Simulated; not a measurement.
# A two-dimensional sheet of BAsH₂ of the chair type: a line through an energy map, part 2 of 2

One line of a two-coordinate grid on a two-dimensional sheet of BAsH₂ of the chair type (4 atoms in the cell): lattice constant a of the sheet (both vectors scaled alike) is varied, at thickness: height of H3 above H4, all heights scaled alike = 3.213 Å.

DFT PBE+D3(BJ), scalar-relativistic, plane waves, PAW. Earlier steps stand in the parts before.

**6. Grid point (3.580 Å, 3.213 Å)**

input.yaml reads:

```yaml
crystal:
  lattice:
    - [3.58, 0.0, 0.0]
    - [-1.79, 3.1003709455, 0.0]
    - [0.0, 0.0, 32.0]
  atoms:
    - { symbol: B, position: [0.3333333333, 0.6666666667, 0.5085873387] }
    - { symbol: As, position: [0.6666666667, 0.3333333333, 0.4905867429] }
    - { symbol: H, position: [0.3333333333, 0.6666666667, 0.5449750941] }
    - { symbol: H, position: [0.6666666667, 0.3333333333, 0.4445688441] }
  periodic: [true, true, false]
basis:
  ecutwfc: 420
kpoints:
  mp_grid: { grid: [9, 9, 1] }
hamiltonian:
  xc: pbe
  dispersion: d3bj
scf:
  occupations: { method: gaussian, width: 0.02 }
output:
  forces: true
  stress: true
  eigenvalues: true
```

On the command line:

```console
$ dft run input.yaml --threads 1 --pin off --max-ram 3072MiB --backend cpu --events-out ev --progress --plain --runs-dir out
```

What it wrote:

```text
Warning: RAYON_NUM_THREADS=1 ignored (pool sized by the plan → 1); use --threads N
Engine: dft, aarch64-unknown-linux-gnu
Pseudopotentials: kind: paw
Pseudopotential: B, paw, valence charge 3, recommended cutoff 420 eV (normal), B.paw
Pseudopotential: As, paw, valence charge 15, recommended cutoff 420 eV (normal), As.paw
Pseudopotential: H, paw, valence charge 1, recommended cutoff 420 eV (normal), H.paw
Functional definition: PBE
  parameter kappa = 0.804
  parameter beta = 0.06672455060314922
  exchange = pbe_x(kappa = kappa, mu = beta*pi^2/3)
  correlation = pbe_c(beta = beta)
Crystal: 4 atoms, lattice volume = 355.178 Å³
Basis set: ecut = 420 eV, 6797 PW (Γ), exchange–correlation on 48×48×432 points (8 copies of the dense FFT grid, shifted against one another)
Bands: 14, of which v1, the nominal top of the filled ones, is band 10 counted from 1 (9 counted from 0)
Symmetry: 6 space group operations
Space group: P3m1 (ITA 156), of the structure as read, at distance tolerance 7.1e-5 Å
k-points: 12 of 81 (time reversal used)
Non-local potential: B, projectors of the file, l = 0: 2, l = 1: 2, l = 2: 1
Non-local potential: As, projectors of the file, l = 0: 2, l = 1: 2, l = 2: 3, l = 3: 1
Non-local potential: H, projectors of the file, l = 0: 2, l = 1: 1
PAW form: soft (Blöchl's): semilocal exchange-correlation on the pseudo side does not see the compensation charge
PAW one-centre angular grid: B, 110 points (default); XC on 64 Gauss nodes
PAW one-centre angular grid: As, 590 points (default); XC on 64 Gauss nodes
PAW one-centre angular grid: H, 110 points (default); XC on 64 Gauss nodes
Initial density: superposition of atomic densities (neutral atoms: chi_scale 0, normalization atom), corrected by the library's trained network
Initial wavefunctions: pseudopotential atomic-orbital guess
Functional: x = pbe(κ = 0.804, μ = 0.2195149727645171), c = pbe(β = 0.06672455060314922)
SCF iter   1: F=—  HF=-5044.104543 eV  |F-HF|=—  |Δ(HF+E_count)|=         —  Δρ=1.37e-3  dr2=5.41e-2  ethr=1.77e-3  ⟨swp⟩=9.4  Hψ=1323  notcnv=0
preconditioner: auto → none  [insulator: Δε(μ)=2.880 eV  Ē_g=10.631 eV  σ=0.020 eV  W_gap=1.00  n_scr=16 (ndim 8)  ℏωp=6.2 eV  f_vac=0.817  D(μ)=0.00/eV (n_scr^D=0)  ε∞_Penn≈1.3]
SCF iter   2: F=—  HF=-5044.107988 eV  |F-HF|=—  |Δ(HF+E_count)|=   3.45e-3  Δρ=1.83e-3  dr2=6.34e-2  ethr=2.70e-4  ⟨swp⟩=4.5  Hψ=463  notcnv=0
SCF iter   3: F=—  HF=-5044.095154 eV  |F-HF|=—  |Δ(HF+E_count)|=   1.28e-2  Δρ=5.43e-4  dr2=1.76e-3  ethr=2.70e-4  ⟨swp⟩=3.4  Hψ=451  notcnv=0
SCF iter   4: F=—  HF=-5044.095967 eV  |F-HF|=—  |Δ(HF+E_count)|=   8.13e-4  Δρ=1.83e-4  dr2=2.32e-4  ethr=8.82e-6  ⟨swp⟩=5.4  Hψ=479  notcnv=0
SCF iter   5: F=—  HF=-5044.095912 eV  |F-HF|=—  |Δ(HF+E_count)|=   5.45e-5  Δρ=8.22e-5  dr2=3.42e-5  ethr=1.16e-6  ⟨swp⟩=3.1  Hψ=350  notcnv=0
SCF iter   6: F=—  HF=-5044.095950 eV  |F-HF|=—  |Δ(HF+E_count)|=   3.76e-5  Δρ=6.04e-5  dr2=2.91e-5  ethr=1.71e-7  ⟨swp⟩=2.9  Hψ=383  notcnv=0
SCF iter   7: F=—  HF=-5044.095943 eV  |F-HF|=—  |Δ(HF+E_count)|=   7.38e-6  Δρ=2.57e-5  dr2=5.47e-6  ethr=1.45e-7  ⟨swp⟩=2.5  Hψ=231  notcnv=0
SCF iter   8: F=—  HF=-5044.095941 eV  |F-HF|=—  |Δ(HF+E_count)|=   1.48e-6  Δρ=6.76e-6  dr2=3.55e-7  ethr=2.74e-8  ⟨swp⟩=3.0  Hψ=316  notcnv=0
SCF iter   9: F=-5044.095941 eV  HF=-5044.095941 eV  |F-HF|=2.68e-8  |Δ(HF+E_count)|=   9.56e-8  Δρ=2.01e-6  dr2=3.11e-8  ethr=5.00e-10  ⟨swp⟩=11.3  Hψ=974  notcnv=0
SCF 1 converged in 9 iterations: F = -5044.095941 eV  dr2 = 3.11e-8
SCF converged after 9 iterations
Free energy (F): -5044.095941 eV
Harris-Foulkes:  -5044.095941 eV  (|F-HF|=2.68e-8)
Internal energy: -5044.095941 eV  (E = F + TS)
E sigma→0 (E₀):  -5044.095941 eV
Fermi energy:    -3.840185 eV
--- Per-component energies (eV) ---
  E_band       = -503.767895
  E_kinetic    = 176.213452
  E_local      = -25402.618983  (includes V_loc(G=0)·N_el)
  E_nonlocal   = -654.495121
  E_hartree    = 12645.030449
  E_xc         = -127.718829
  E_vxc        = -138.454173  (∫ρ·V_xc dr)
  E_paw        = -1916.392632  (= ΣΔE_a)
  E_vpaw       = 225.532584  (= ΣTr[D̂ρ^β])
  E_aug_tail   = -0.002640  (compensation charges beyond the density's cutoff)
  E_ewald      = 10236.225330
  E_disp       = -0.336967  (pairwise vdW)
  E_smearing   = -0.000000  (= −TS)
  E_closure    = 0.000000  (closes the sum)
  Σ components = -5044.095941   (vs F -5044.095941, Δ=0.00e0)
--- Forces (eV/Å), atoms counted from 1 ---
  atom   1  B      0.00000000    -0.00000000    -1.01076248
  atom   2  As     0.00000000     0.00000000     1.01875556
  atom   3  H      0.00000000     0.00000000     0.97090985
  atom   4  H     -0.00000000    -0.00000000    -0.97891032
  max |Σ_I F_I| component: 7.39e-6 eV/Å
--- 2D stress c σ (N/m, compression-positive) ---
       -4.331443      -0.000000      -0.000000
        0.000000      -4.331443       0.000000
        0.000000       0.000000       0.000000
  P = ½ c Tr σ = -4.3314 N/m
--- Band table (eV; the first three rows and the last of 12) ---
  k-point 0: bands = ["-40.0821", "-40.0284", "-40.0284", "-39.9880", "-39.9880", "-17.6889", "-11.6724", "-7.3618", "-5.2657", "-5.2657", "-2.4148 (-2.4148°)", "-1.1404 (-1.1405°)", "-0.1720", "-0.1612"]
  k-point 1: bands = ["-40.0817", "-40.0286", "-40.0284", "-39.9880", "-39.9873", "-17.5513", "-11.6093", "-7.4194", "-6.3170", "-5.5645", "-1.6910 (-1.6909°)", "-1.0443 (-1.0444°)", "-0.1718", "0.0190"]
  k-point 2: bands = ["-40.0808", "-40.0292", "-40.0286", "-39.9879", "-39.9855", "-17.1564", "-11.5005", "-8.1788", "-7.2765", "-6.1598", "-1.7598", "-0.6053 (-0.6053°)", "0.4500", "0.5883"]
  k-point 11: bands = ["-40.0785", "-40.0298", "-40.0297", "-39.9852", "-39.9837", "-15.6585", "-12.2490", "-9.0872", "-8.9334", "-7.8268", "0.1035", "0.3726", "1.8040", "2.4298"]
  ° read free of the cell's end (the report's vacuum.weakly_bound_levels)
```

It took 12 s on 1 thread of Arm Neoverse N1, shared host; peak memory 0.42 GiB.

This gives gap on the mesh 2.85 eV; ionisation potential 5.71 eV (top face), 4.82 eV (bottom face); electron affinity 2.86 eV (top face), 1.97 eV (bottom face).

**7. Grid point (3.671 Å, 3.213 Å)**

Changes to input.yaml since step 6:

```diff
@@ -2,4 +2,4 @@
   lattice:
-    - [3.58, 0.0, 0.0]
-    - [-1.79, 3.1003709455, 0.0]
+    - [3.671, 0.0, 0.0]
+    - [-1.8355, 3.1791792573, 0.0]
     - [0.0, 0.0, 32.0]
```

On the command line:

```console
$ dft run input.yaml --threads 1 --pin off --max-ram 3072MiB --backend cpu --events-out ev --progress --plain --runs-dir out
```

What it wrote:

```text
Warning: RAYON_NUM_THREADS=1 ignored (pool sized by the plan → 1); use --threads N
Engine: dft, aarch64-unknown-linux-gnu
Pseudopotentials: kind: paw
Pseudopotential: B, paw, valence charge 3, recommended cutoff 420 eV (normal), B.paw
Pseudopotential: As, paw, valence charge 15, recommended cutoff 420 eV (normal), As.paw
Pseudopotential: H, paw, valence charge 1, recommended cutoff 420 eV (normal), H.paw
Functional definition: PBE
  parameter kappa = 0.804
  parameter beta = 0.06672455060314922
  exchange = pbe_x(kappa = kappa, mu = beta*pi^2/3)
  correlation = pbe_c(beta = beta)
Crystal: 4 atoms, lattice volume = 373.465 Å³
Basis set: ecut = 420 eV, 7307 PW (Γ), exchange–correlation on 50×50×432 points (8 copies of the dense FFT grid, shifted against one another)
Bands: 14, of which v1, the nominal top of the filled ones, is band 10 counted from 1 (9 counted from 0)
Symmetry: 6 space group operations
Space group: P3m1 (ITA 156), of the structure as read, at distance tolerance 7.2e-5 Å
k-points: 12 of 81 (time reversal used)
Non-local potential: B, projectors of the file, l = 0: 2, l = 1: 2, l = 2: 1
Non-local potential: As, projectors of the file, l = 0: 2, l = 1: 2, l = 2: 3, l = 3: 1
Non-local potential: H, projectors of the file, l = 0: 2, l = 1: 1
PAW form: soft (Blöchl's): semilocal exchange-correlation on the pseudo side does not see the compensation charge
PAW one-centre angular grid: B, 110 points (default); XC on 64 Gauss nodes
PAW one-centre angular grid: As, 590 points (default); XC on 64 Gauss nodes
PAW one-centre angular grid: H, 110 points (default); XC on 64 Gauss nodes
Initial density: superposition of atomic densities (neutral atoms: chi_scale 0, normalization atom), corrected by the library's trained network
Initial wavefunctions: pseudopotential atomic-orbital guess
Functional: x = pbe(κ = 0.804, μ = 0.2195149727645171), c = pbe(β = 0.06672455060314922)
SCF iter   1: F=—  HF=-5043.922677 eV  |F-HF|=—  |Δ(HF+E_count)|=         —  Δρ=1.36e-3  dr2=4.87e-2  ethr=1.77e-3  ⟨swp⟩=9.0  Hψ=1290  notcnv=0
preconditioner: auto → none  [insulator: Δε(μ)=2.448 eV  Ē_g=10.394 eV  σ=0.020 eV  W_gap=1.00  n_scr=16 (ndim 8)  ℏωp=6.1 eV  f_vac=0.819  D(μ)=0.00/eV (n_scr^D=0)  ε∞_Penn≈1.3]
SCF iter   2: F=—  HF=-5043.925529 eV  |F-HF|=—  |Δ(HF+E_count)|=   2.85e-3  Δρ=1.65e-3  dr2=5.31e-2  ethr=2.43e-4  ⟨swp⟩=4.8  Hψ=473  notcnv=0
SCF iter   3: F=—  HF=-5043.914692 eV  |F-HF|=—  |Δ(HF+E_count)|=   1.08e-2  Δρ=5.11e-4  dr2=1.58e-3  ethr=2.43e-4  ⟨swp⟩=3.7  Hψ=430  notcnv=0
SCF iter   4: F=—  HF=-5043.915612 eV  |F-HF|=—  |Δ(HF+E_count)|=   9.20e-4  Δρ=1.76e-4  dr2=2.11e-4  ethr=7.88e-6  ⟨swp⟩=5.4  Hψ=436  notcnv=0
SCF iter   5: F=—  HF=-5043.915585 eV  |F-HF|=—  |Δ(HF+E_count)|=   2.68e-5  Δρ=7.60e-5  dr2=3.11e-5  ethr=1.06e-6  ⟨swp⟩=3.0  Hψ=371  notcnv=0
SCF iter   6: F=—  HF=-5043.915628 eV  |F-HF|=—  |Δ(HF+E_count)|=   4.28e-5  Δρ=6.15e-5  dr2=3.22e-5  ethr=1.55e-7  ⟨swp⟩=3.2  Hψ=366  notcnv=0
SCF iter   7: F=—  HF=-5043.915617 eV  |F-HF|=—  |Δ(HF+E_count)|=   1.02e-5  Δρ=1.18e-5  dr2=1.14e-6  ethr=1.55e-7  ⟨swp⟩=3.1  Hψ=316  notcnv=0
SCF iter   8: F=-5043.915617 eV  HF=-5043.915617 eV  |F-HF|=6.49e-8  |Δ(HF+E_count)|=   2.67e-7  Δρ=3.38e-6  dr2=7.59e-8  ethr=5.00e-10  ⟨swp⟩=8.8  Hψ=1079  notcnv=0
SCF 1 converged in 8 iterations: F = -5043.915617 eV  dr2 = 7.59e-8
SCF converged after 8 iterations
Free energy (F): -5043.915617 eV
Harris-Foulkes:  -5043.915617 eV  (|F-HF|=6.49e-8)
Internal energy: -5043.915617 eV  (E = F + TS)
E sigma→0 (E₀):  -5043.915617 eV
Fermi energy:    -4.148863 eV
--- Per-component energies (eV) ---
  E_band       = -503.396217
  E_kinetic    = 174.390743
  E_local      = -24295.534937  (includes V_loc(G=0)·N_el)
  E_nonlocal   = -654.543150
  E_hartree    = 12092.103830
  E_xc         = -127.008062
  E_vxc        = -137.505669  (∫ρ·V_xc dr)
  E_paw        = -1916.313006  (= ΣΔE_a)
  E_vpaw       = 225.596889  (= ΣTr[D̂ρ^β])
  E_aug_tail   = -0.002567  (compensation charges beyond the density's cutoff)
  E_ewald      = 9683.311927
  E_disp       = -0.320396  (pairwise vdW)
  E_smearing   = -0.000000  (= −TS)
  E_closure    = -0.000000  (closes the sum)
  Σ components = -5043.915617   (vs F -5043.915617, Δ=0.00e0)
--- Forces (eV/Å), atoms counted from 1 ---
  atom   1  B      0.00000000    -0.00000000    -1.09656486
  atom   2  As    -0.00000000     0.00000000     1.12349742
  atom   3  H      0.00000000     0.00000000     0.94509868
  atom   4  H     -0.00000000    -0.00000000    -0.97202656
  max |Σ_I F_I| component: 4.69e-6 eV/Å
--- 2D stress c σ (N/m, compression-positive) ---
       -5.692191      -0.000000       0.000000
       -0.000000      -5.692191      -0.000000
        0.000000       0.000000       0.000000
  P = ½ c Tr σ = -5.6922 N/m
--- Band table (eV; the first three rows and the last of 12) ---
  k-point 0: bands = ["-40.1158", "-40.0652", "-40.0652", "-40.0301", "-40.0301", "-17.4098", "-11.5651", "-7.3580", "-5.3569", "-5.3569", "-2.9409", "-1.1075", "-0.4011", "-0.4011"]
  k-point 1: bands = ["-40.1155", "-40.0654", "-40.0653", "-40.0300", "-40.0296", "-17.2844", "-11.5180", "-7.4370", "-6.3580", "-5.6283", "-2.1473 (-2.1473°)", "-1.0639 (-1.0639°)", "-0.3419", "0.0389"]
  k-point 2: bands = ["-40.1149", "-40.0658", "-40.0654", "-40.0300", "-40.0282", "-16.9270", "-11.4544", "-8.1584", "-7.2461", "-6.1748", "-2.0099", "-0.6724 (-0.6724°)", "0.3604", "0.5789"]
  k-point 11: bands = ["-40.1132", "-40.0663", "-40.0662", "-40.0280", "-40.0269", "-15.6213", "-12.1599", "-8.8900", "-8.8460", "-7.7668", "0.0998", "0.2796", "1.6931", "1.8990"]
  ° read free of the cell's end (the report's vacuum.weakly_bound_levels)
```

It took 12 s on 1 thread of Arm Neoverse N1, shared host; peak memory 0.44 GiB.

Read from this run: gap on the mesh 2.42 eV; ionisation potential 5.77 eV (top face), 4.94 eV (bottom face); electron affinity 3.36 eV (top face), 2.52 eV (bottom face).

**8. The line in numbers**

The summary covers parts 1 to 2.

```
lattice constant a of the sheet (both vectors scaled alike) (Å)  step  energy (meV/atom)  slope (meV/atom per Å)  band gap on the k-mesh (eV)
                                                          3.127     3                149                   −1210                         2.97
                                                          3.218     –                 62                    −721                         3.30
                                                          3.308     –                 15                    −332                         3.52
                                                          3.399     4                  0                     −18                         3.47
                                                          3.490     5                 10                     229                         3.31
                                                          3.580     6                 40                     419                         2.85
                                                          3.671     7                 85                     565                         2.42
```

Energies count from the lowest point of the line. Rows without a step come from runs not printed here or follow by symmetry. Slopes come from the forces (and the stress, where the cell changes), not from differences of energies.

In words: The lowest point of the line is at 3.399 Å. Energies and slopes round the minimum, fitted together, put the minimum at 3.4049 Å, with a curvature of about 3000 meV/atom per Å². The well is lopsided: two grid steps out, the energy rises by 62 meV/atom towards smaller values and 40 meV/atom towards larger ones. The highest point computed, at 3.127 Å, lies 149 meV/atom above the lowest. This is one cut through a surface in two coordinates; the map's lowest point lies off it.

These are semilocal Kohn-Sham gaps, which aren't the measured quantity. Such gaps usually fall short of the measured ones.
